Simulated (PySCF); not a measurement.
# C4F9I: NMR shieldings, spin-spin couplings

What do calculations give for the NMR shieldings, spin-spin couplings of C4F9I (`FC(F)(F)C(F)(F)C(F)(F)C(F)(F)I`)?

Programs: PySCF 2.14.0, with routines of our own; each step states its level. All values are computed. Atoms count from 0.

### 1 The system as given

14 atoms, charge 0, multiplicity 1; geometry from: GFN2-xTB.

### 2 Optimising the geometry at PBE0-D3(BJ)/def2-SVP

Job settings and geometry (Å):

```
{"job": {"xc": "PBE0", "basis": "def2-SVP", "d3": "d3bj", "grid": 1, "maxiter": 30, "shake": 0.01, "kind": "geom"}, "charge": 0, "multiplicity": 1}
F     -1.652620    -0.406660     1.400860
C     -1.548260     0.592260     0.504910
F     -2.773710     1.002980     0.151880
F     -0.882120     1.614600     1.087630
C     -0.762220     0.114700    -0.765060
F     -1.591380    -0.621480    -1.507090
F     -0.422640     1.200640    -1.482790
C      0.540240    -0.713860    -0.473000
F      1.082900    -1.011880    -1.633710
F      0.165020    -1.886060     0.110890
C      1.564940    -0.034700     0.446640
F      1.108880     0.026490     1.694830
F      1.757870     1.234570     0.029770
I      3.405930    -1.126680     0.426480
```

The run is started by

```sh
$ OMP_NUM_THREADS=1 python heavy_run.py task.json out
```

The driver reads the jobs from task.json and runs them one after another.

Standard output:

```text
step   0  E = -1346.90074719  max force = 0.023873
step   1  E = -1346.90440811  max force = 0.005148
step   2  E = -1346.90505295  max force = 0.003071
step   3  E = -1346.90559391  max force = 0.001131
step   4  E = -1346.90565217  max force = 0.000591
step   5  E = -1346.90567871  max force = 0.000745
step   6  E = -1346.90568609  max force = 0.000976
step   7  E = -1346.90570119  max force = 0.000684
step   8  E = -1346.90571430  max force = 0.000335
optimisation converged
```

It took 5.2 min on 1 thread of Arm Neoverse V1, shared host; peak memory 1.2 GiB.

The steps of the relaxation:

```csv
step,energy from step 0 (eV),largest force component (eV/Å)
0,0.0000,1.2276
1,-0.0996,0.2647
2,-0.1172,0.1579
3,-0.1319,0.0582
4,-0.1335,0.0304
5,-0.1342,0.0383
6,-0.1344,0.0502
7,-0.1348,0.0352
8,-0.1352,0.0172
```

Distances of close pairs at the start and the end, largest changes first:

```csv
bond,before (Å),after (Å),change (Å)
C7–F9,1.362,1.334,-0.028
C1–F3,1.352,1.324,-0.028
C10–I13,2.141,2.169,+0.028
C10–F12,1.350,1.327,-0.022
F0–C1,1.346,1.324,-0.022
C7–F8,1.316,1.337,+0.021
C1–C4,1.568,1.548,-0.021
C1–F2,1.340,1.323,-0.017
```

The end geometry stands in the next job.

```csv
at the end point,value
point group (found at 0.08 Å tolerance),C1
"rotational constants (GHz, main isotopes)","1.052, 0.266, 0.254"
dipole moment (D),0.83
```

### 3 NMR shieldings: PBE/pcJ-1 I:dyall-v2z, non-relativistic

Job settings and geometry (Å):

```
{"job": {"kind": "hnmr", "xc": "PBE", "basis": {"default": "pcJ-1", "I": "dyall-v2z"}, "rel": "nr"}, "charge": 0, "multiplicity": 1}
F     -1.690535    -0.507928     1.404584
C     -1.590621     0.502238     0.554950
F     -2.803719     0.868127     0.175198
F     -1.009354     1.527753     1.158336
C     -0.784838     0.091350    -0.700703
F     -1.558161    -0.732093    -1.417650
F     -0.549736     1.196313    -1.411965
C      0.562085    -0.663219    -0.489617
F      1.077418    -0.819647    -1.713151
F      0.294419    -1.859805     0.035660
C      1.606962     0.043490     0.404279
F      1.163471     0.062058     1.657234
F      1.779163     1.291907    -0.012803
I      3.498707    -1.015124     0.348498
```

Level: PBE/pcJ-1 I:dyall-v2z GIAO NMR shielding, non-relativistic, Gaussian nuclei, gas phase.

Standard output:

```text
non-relativistic SCF
coarse grid: 76448 points
cycle   1  E = -7969.3677499614  dE = -2.425e+02  |g| = 9.833e+00  |ddm| = 4.417e+00
cycle   2  E = -7968.1273316215  dE =  1.240e+00  |g| = 4.334e+00  |ddm| = 2.984e+00
cycle   3  E = -7967.6677420904  dE =  4.596e-01  |g| = 3.835e+00  |ddm| = 4.104e+00
cycle   4  E = -7969.8854456717  dE = -2.218e+00  |g| = 7.394e-01  |ddm| = 2.605e+00
cycle   5  E = -7969.9338133948  dE = -4.837e-02  |g| = 3.405e-01  |ddm| = 9.608e-01
cycle   6  E = -7969.9535960833  dE = -1.978e-02  |g| = 1.386e-01  |ddm| = 5.422e-01
cycle   7  E = -7969.9582841284  dE = -4.688e-03  |g| = 1.977e-02  |ddm| = 1.710e-01
cycle   8  E = -7969.9583221337  dE = -3.801e-05  |g| = 9.677e-03  |ddm| = 2.087e-02
cycle   9  E = -7969.9583357928  dE = -1.366e-05  |g| = 1.862e-03  |ddm| = 6.938e-03
cycle  10  E = -7969.9583362692  dE = -4.764e-07  |g| = 7.742e-04  |ddm| = 2.032e-03
final grid: 163312 points
cycle  11  E = -7969.9584055289  dE =  8.601e-08  |g| = 1.629e-03  |ddm| = 2.788e-03
cycle  12  E = -7969.9584043708  dE =  1.158e-06  |g| = 3.173e-03  |ddm| = 2.927e-03
cycle  13  E = -7969.9584058701  dE = -1.499e-06  |g| = 2.498e-04  |ddm| = 2.062e-03
cycle  14  E = -7969.9584058730  dE = -2.927e-09  |g| = 1.956e-04  |ddm| = 3.654e-04
cycle  15  E = -7969.9584058799  dE = -6.934e-09  |g| = 4.716e-05  |ddm| = 2.051e-04
converged SCF energy = -7969.9584058799
check of the scalar solution
cycle   1  E = -7969.9584058800  dE = -7.970e+03  |FDS-SDF| = 4.716e-05
cycle   2  E = -7969.9584058785  dE =  1.482e-09  |FDS-SDF| = 9.197e-05
cycle   3  E = -7969.9584058804  dE = -1.863e-09  |FDS-SDF| = 1.264e-05
converged, E = -7969.9584058804

Field gradients (au) and densities at the nuclei (bohr^-3)
atom        Vxx        Vyy        Vzz        centre      nuclear mean
  0 F     -1.3565    -1.4188     2.7754        445.559        445.533
  1 C      0.1749     0.1798    -0.3547        125.512        125.509
  2 F     -1.3675    -1.4128     2.7803        445.557        445.530
  3 F     -1.3751    -1.3984     2.7735        445.559        445.532
  4 C      0.0375     0.3655    -0.4030        125.558        125.556
  5 F     -1.3307    -1.5557     2.8864        445.554        445.528
  6 F     -1.3337    -1.5441     2.8778        445.550        445.524
  7 C      0.0194     0.3600    -0.3794        125.555        125.552
  8 F     -1.3406    -1.5312     2.8718        445.568        445.542
  9 F     -1.3343    -1.5335     2.8678        445.560        445.534
 10 C      0.0077     0.2802    -0.2879        125.615        125.613
 11 F     -1.3973    -1.4266     2.8239        445.598        445.572
 12 F     -1.3646    -1.4641     2.8287        445.598        445.572
 13 I     -5.4150    -5.6077    11.0227     104154.862     103778.499

Core orbital energies (eV)
atom   shell        mean    spread
 13 I  1s       -31646.094   0.000
 13 I  2s        -4767.697   0.000
 13 I  3s         -960.032   0.000
 13 I  4s         -166.844   0.000
 13 I  5s          -16.838   0.000
 13 I  2p        -4480.403   0.069
 13 I  3p         -839.220   0.182
 13 I  4p         -124.597   0.456
 13 I  3d         -614.685   0.159
 13 I  4d          -52.637   0.500

Shielding tensors (ppm)
atom      isotropic    diamagn.    paramagn.     s11        s22        s33       span
  0 F       253.64      474.01     -220.37     186.22     257.18     317.51     131.29
  1 C        49.87      244.79     -194.92      34.70      54.18      60.72      26.02
  2 F       258.01      468.78     -210.77     189.96     253.36     330.73     140.77
  3 F       251.40      474.29     -222.89     183.80     254.75     315.64     131.85
  4 C        59.74      243.04     -183.31      39.68      66.91      72.63      32.94
  5 F       301.59      471.32     -169.73     213.83     328.09     362.85     149.02
  6 F       298.02      472.92     -174.90     213.50     317.99     362.57     149.07
  7 C        61.81      246.66     -184.85      42.00      70.93      72.51      30.50
  8 F       289.25      471.83     -182.57     224.25     302.21     341.30     117.05
  9 F       290.06      473.05     -182.98     220.14     306.85     343.20     123.06
 10 C        26.27      237.91     -211.65       5.84      10.69      62.28      56.44
 11 F       207.99      474.28     -266.29     110.05     226.68     287.24     177.19
 12 F       212.71      473.45     -260.74     114.94     231.78     291.40     176.46
 13 I      2878.03     5502.30    -2624.27    1380.37    1959.05    5294.66    3914.29
```

Wall time 2 min (1 thread of Arm Neoverse V1, shared host); peak memory 2.2 GiB.

### 4 Spin-spin couplings: PBE/pcJ-1 I:dyall-v2z, non-relativistic

The job, as its differences from that of step 3:

```diff
@@ -1,2 +1,2 @@
-{"job": {"kind": "hnmr", "xc": "PBE", "basis": {"default": "pcJ-1", "I": "dyall-v2z"}, "rel": "nr"}, "charge": 0, "multiplicity": 1}
+{"job": {"kind": "hj", "xc": "PBE", "basis": {"default": "pcJ-1", "I": "dyall-v2z"}, "rel": "nr", "atoms": [13]}, "charge": 0, "multiplicity": 1}
 F     -1.690535    -0.507928     1.404584
```

Method: PBE/pcJ-1 I:dyall-v2z indirect spin-spin coupling, non-relativistic, Gaussian nuclei, gas phase.

Standard output:

```text
non-relativistic SCF
coarse grid: 76448 points
cycle   1  E = -7969.3677499614  dE = -2.425e+02  |g| = 9.833e+00  |ddm| = 4.417e+00
cycle   2  E = -7968.1273316215  dE =  1.240e+00  |g| = 4.334e+00  |ddm| = 2.984e+00
cycle   3  E = -7967.6677420904  dE =  4.596e-01  |g| = 3.835e+00  |ddm| = 4.104e+00
cycle   4  E = -7969.8854456717  dE = -2.218e+00  |g| = 7.394e-01  |ddm| = 2.605e+00
cycle   5  E = -7969.9338133948  dE = -4.837e-02  |g| = 3.405e-01  |ddm| = 9.608e-01
cycle   6  E = -7969.9535960833  dE = -1.978e-02  |g| = 1.386e-01  |ddm| = 5.422e-01
cycle   7  E = -7969.9582841284  dE = -4.688e-03  |g| = 1.977e-02  |ddm| = 1.710e-01
cycle   8  E = -7969.9583221337  dE = -3.801e-05  |g| = 9.677e-03  |ddm| = 2.087e-02
cycle   9  E = -7969.9583357928  dE = -1.366e-05  |g| = 1.862e-03  |ddm| = 6.938e-03
cycle  10  E = -7969.9583362692  dE = -4.764e-07  |g| = 7.742e-04  |ddm| = 2.032e-03
final grid: 163312 points
cycle  11  E = -7969.9584055289  dE =  8.601e-08  |g| = 1.629e-03  |ddm| = 2.788e-03
cycle  12  E = -7969.9584043708  dE =  1.158e-06  |g| = 3.173e-03  |ddm| = 2.927e-03
cycle  13  E = -7969.9584058701  dE = -1.499e-06  |g| = 2.498e-04  |ddm| = 2.062e-03
cycle  14  E = -7969.9584058730  dE = -2.927e-09  |g| = 1.956e-04  |ddm| = 3.654e-04
cycle  15  E = -7969.9584058799  dE = -6.934e-09  |g| = 4.716e-05  |ddm| = 2.051e-04
converged SCF energy = -7969.9584058799
two-component SCF
cycle   1  E = -7969.9584058799  dE = -7.970e+03  |FDS-SDF| = 4.716e-05
cycle   2  E = -7969.9584058785  dE =  1.368e-09  |FDS-SDF| = 9.197e-05
cycle   3  E = -7969.9584058802  dE = -1.699e-09  |FDS-SDF| = 1.264e-05
converged, E = -7969.9584058802

Indirect spin-spin couplings
  i        j     bonds      J/Hz   K/1e19 T2/J   anisotropy/Hz
 13 127I    0  19F    5       -0.14       -0.06         3.5
 13 127I    1  13C    4        0.36        0.59         0.5
 13 127I    2  19F    5        0.60        0.26        -0.6
 13 127I    3  19F    5        2.88        1.26         3.2
 13 127I    4  13C    3       -4.52       -7.43        18.4
 13 127I    5  19F    4        1.08        0.47        42.4
 13 127I    6  19F    4       -0.46       -0.20       -13.8
 13 127I    7  13C    2       12.82       21.07        17.3
 13 127I    8  19F    3      -11.17       -4.90       177.4
 13 127I    9  19F    3       -7.32       -3.21       112.6
 13 127I   10  13C    1     -228.57     -375.56       275.5
 13 127I   11  19F    2      -11.44       -5.02      -430.2
 13 127I   12  19F    2      -10.62       -4.66      -430.4
```

It took 86 s on 1 thread of Arm Neoverse V1, shared host; peak memory 2.2 GiB.

### 5 NMR shieldings: PBE/pcJ-1 I:dyall-v2z, spin-free

The job, as its differences from that of step 4:

```diff
@@ -1,2 +1,2 @@
-{"job": {"kind": "hj", "xc": "PBE", "basis": {"default": "pcJ-1", "I": "dyall-v2z"}, "rel": "nr", "atoms": [13]}, "charge": 0, "multiplicity": 1}
+{"job": {"kind": "hnmr", "xc": "PBE", "basis": {"default": "pcJ-1", "I": "dyall-v2z"}, "rel": "sf"}, "charge": 0, "multiplicity": 1}
 F     -1.690535    -0.507928     1.404584
```

Level: PBE/pcJ-1 I:dyall-v2z GIAO NMR shielding, spin-free X2C, Gaussian nuclei, gas phase.

Standard output:

```text
spin-free SCF
coarse grid: 76448 points
cycle   1  E = -8165.7594559798  dE =  2.179e+00  |g| = 1.538e+00  |ddm| = 3.715e+00
cycle   2  E = -8164.2044440509  dE =  1.555e+00  |g| = 3.544e+00  |ddm| = 2.952e+00
cycle   3  E = -8166.1031082154  dE = -1.899e+00  |g| = 2.196e-01  |ddm| = 2.264e+00
cycle   4  E = -8166.1013226770  dE =  1.786e-03  |g| = 2.323e-01  |ddm| = 4.835e-01
cycle   5  E = -8166.1135652172  dE = -1.224e-02  |g| = 3.771e-02  |ddm| = 2.791e-01
cycle   6  E = -8166.1137955101  dE = -2.303e-04  |g| = 1.224e-02  |ddm| = 3.796e-02
cycle   7  E = -8166.1138157007  dE = -2.019e-05  |g| = 3.666e-03  |ddm| = 8.767e-03
cycle   8  E = -8166.1138177663  dE = -2.066e-06  |g| = 6.971e-04  |ddm| = 3.346e-03
final grid: 163312 points
cycle   9  E = -8166.1146181859  dE = -6.646e-06  |g| = 6.273e-03  |ddm| = 2.960e-03
cycle  10  E = -8166.1146169576  dE =  1.228e-06  |g| = 2.965e-03  |ddm| = 3.499e-03
cycle  11  E = -8166.1146150757  dE =  1.882e-06  |g| = 4.355e-03  |ddm| = 5.906e-03
cycle  12  E = -8166.1146185009  dE = -3.425e-06  |g| = 3.746e-04  |ddm| = 3.656e-03
cycle  13  E = -8166.1146185244  dE = -2.354e-08  |g| = 5.112e-05  |ddm| = 3.296e-04
cycle  14  E = -8166.1146185249  dE = -5.311e-10  |g| = 8.006e-06  |ddm| = 5.741e-05
converged SCF energy = -8166.1146185249
check of the scalar solution
cycle   1  E = -8166.1146185249  dE = -8.166e+03  |FDS-SDF| = 8.006e-06
cycle   2  E = -8166.1146185248  dE =  8.549e-11  |FDS-SDF| = 1.432e-05
converged, E = -8166.1146185248

Field gradients (au) and densities at the nuclei (bohr^-3)
atom        Vxx        Vyy        Vzz        centre      nuclear mean
  0 F     -1.3597    -1.4223     2.7819        450.353        450.334
  1 C      0.1748     0.1796    -0.3544        126.093        126.091
  2 F     -1.3707    -1.4158     2.7865        450.351        450.331
  3 F     -1.3782    -1.4017     2.7799        450.353        450.333
  4 C      0.0376     0.3653    -0.4029        126.140        126.138
  5 F     -1.3333    -1.5595     2.8928        450.348        450.329
  6 F     -1.3363    -1.5480     2.8843        450.344        450.325
  7 C      0.0192     0.3592    -0.3784        126.136        126.133
  8 F     -1.3419    -1.5376     2.8795        450.361        450.342
  9 F     -1.3358    -1.5393     2.8751        450.354        450.334
 10 C      0.0051     0.2808    -0.2859        126.202        126.199
 11 F     -1.3926    -1.4297     2.8223        450.393        450.373
 12 F     -1.3641    -1.4630     2.8272        450.392        450.373
 13 I     -6.3601    -6.5823    12.9423     246113.553     238293.340
without picture change
 13 I                           14.0971                    538552.328

Core orbital energies (eV)
atom   shell        mean    spread
 13 I  1s       -32917.537   0.000
 13 I  2s        -5086.158   0.000
 13 I  3s        -1026.717   0.000
 13 I  4s         -180.240   0.000
 13 I  5s          -18.024   0.000
 13 I  2p        -4568.726   0.070
 13 I  3p         -858.596   0.185
 13 I  4p         -127.464   0.464
 13 I  3d         -605.032   0.164
 13 I  4d          -50.190   0.523

vertical triplet (scalar unrestricted SCF): 4.171 eV

Shielding tensors (ppm)
atom      isotropic    diamagn.    paramagn.     s11        s22        s33       span
  0 F       253.04      474.15     -221.12     185.28     256.29     317.54     132.26
  1 C        49.67      244.85     -195.19      34.46      54.02      60.52      26.06
  2 F       257.48      468.93     -211.46     189.06     252.59     330.78     141.71
  3 F       250.82      474.44     -223.62     182.84     253.91     315.73     132.88
  4 C        59.55      243.14     -183.59      39.43      66.77      72.46      33.03
  5 F       301.25      471.46     -170.21     213.11     327.95     362.69     149.59
  6 F       297.62      473.06     -175.45     212.68     318.00     362.17     149.49
  7 C        61.58      246.69     -185.11      41.61      70.89      72.24      30.63
  8 F       289.23      471.97     -182.74     223.33     302.64     341.71     118.38
  9 F       289.76      473.21     -183.45     219.19     307.01     343.07     123.88
 10 C        24.67      238.50     -213.82       3.37       8.78      61.87      58.50
 11 F       206.41      474.49     -268.08     110.32     223.29     285.61     175.28
 12 F       211.00      473.66     -262.66     115.06     228.32     289.62     174.56
 13 I      2668.61     5557.55    -2888.94     936.85    1588.70    5480.28    4543.43
```

It took 2.7 min on 1 thread of Arm Neoverse V1, shared host; peak memory 2.3 GiB.

### 6 Shieldings side by side

```csv
run,I13,F12,C10,F11,F0,F3,F2,time
"step 3, PBE/pcJ-1 I:dyall-v2z, non-relativistic",2878.0,212.7,26.3,208.0,253.6,251.4,258.0,2 min
"step 5, PBE/pcJ-1 I:dyall-v2z, spin-free",2668.6,211.0,24.7,206.4,253.0,250.8,257.5,2.7 min
```

### 7 Results

| quantity | value |
| --- | --- |
| point group | C1 |
| rotational constants (main isotopes) | 1.05, 0.27, 0.25 GHz |
| shieldings (step 3, PBE/pcJ-1 I:dyall-v2z, non-relativistic) | F0 253.6, C1 49.9, F2 258.0, F3 251.4, C4 59.7, F5 301.6, F6 298.0, C7 61.8, F8 289.3, F9 290.1, C10 26.3, F11 208.0, F12 212.7, I13 2878.0 ppm |
| largest reduced coupling (step 4, PBE/pcJ-1 I:dyall-v2z, non-relativistic) | I13–C10: J = -228.6 Hz, K = -376·10¹⁹ T²/J |
| shieldings (step 5, PBE/pcJ-1 I:dyall-v2z, spin-free) | F0 253.0, C1 49.7, F2 257.5, F3 250.8, C4 59.6, F5 301.3, F6 297.6, C7 61.6, F8 289.2, F9 289.8, C10 24.7, F11 206.4, F12 211.0, I13 2668.6 ppm |

In words: Relaxing lowered the energy by 0.135 eV in 8 steps; the close pair that moved most is C7–F9, from 1.362 to 1.334 Å. No frequency check was run at this level, so the end point may be a saddle. In step 3, I13 has the widest tensor, 3914 ppm. Couplings to heavy atoms from non-relativistic runs lack large relativistic terms. I13 moves most between the runs, by 209 ppm; the labels say what changes from run to run. No run holds spin-orbit coupling, which is large for shieldings at and beside heavy atoms.
